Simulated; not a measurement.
# LuCuS2: the cost of one run

Program: an electronic-structure code. Level of theory: DFT PBE+U (U_eff = 4 eV on Cu 3d), scalar-relativistic, plane waves, PAW. These are calculated values, not measurements.

2 further runs of the same task are left out: 2 set aside as unsound or not needed.

### Step 1. The structure to begin with

The cell holds 32 atoms (Cu8Lu8S16): a = 7.756 Å, b = 7.756 Å, c = 12.332 Å, α = 90.00°, β = 90.00°, γ = 120.00°.

The coordinates of this cell stand in the input of its own run.

The host was relaxed before at PBE+U (U_eff = 4 eV on Cu 3d): a = 3.878 Å, b = 3.878 Å, c = 6.166 Å, α = 90.00°, β = 90.00°, γ = 120.00° (conventional cell), 20.080 Å³/atom.

Places, in fractions of the supercell: Lu in place of Cu at (0.167, 0.333, 0.299); Cu in place of Lu at (0.833, 0.167, 0.499). Its neighbours start displaced at random by about 0.03 Å.

### Step 2. Band edges of the host over the zone

Input file input.yaml:

```yaml
crystal:
  lattice:
    - [3.8782463507, -2.9e-09, 0.0]
    - [-1.9391231728, 3.3586598633, 0.0]
    - [0.0, 0.0, 6.1661771181]
  atoms:
    - { symbol: Cu, position: [0.6666666667, 0.3333333333, 0.4018129273] }
    - { symbol: Lu, position: [0.3333333333, 0.6666666667, 0.0013002398] }
    - { symbol: S, position: [0.6666666667, 0.3333333333, 0.7760337122] }
    - { symbol: S, position: [0.0, 0.0, 0.2638531207] }
basis:
  ecutwfc: 420
  xc_grid: 2
kpoints:
  mp_grid: { grid: [9, 9, 4] }
  band_path: { path: [VBM, CBM], npoints: 2 }
hamiltonian:
  xc: pbe
  hubbard: { sites: [{ species: Cu, l: d, u_eff: 4.0 }] }
scf:
  occupations: { method: gaussian, width: 0.02 }
output:
  forces: true
  stress: true
  eigenvalues: true
```

Run with:

```sh
dft run input.yaml --threads 8 --pin off --max-ram 14336MiB --backend cpu --events-out ev --progress --plain --runs-dir out
```

Q: Estimate wall time and peak memory on 8 threads of Intel Xeon 6975P-C (Granite Rapids), shared host.

About 4 s, with a peak of 0.61 GiB.
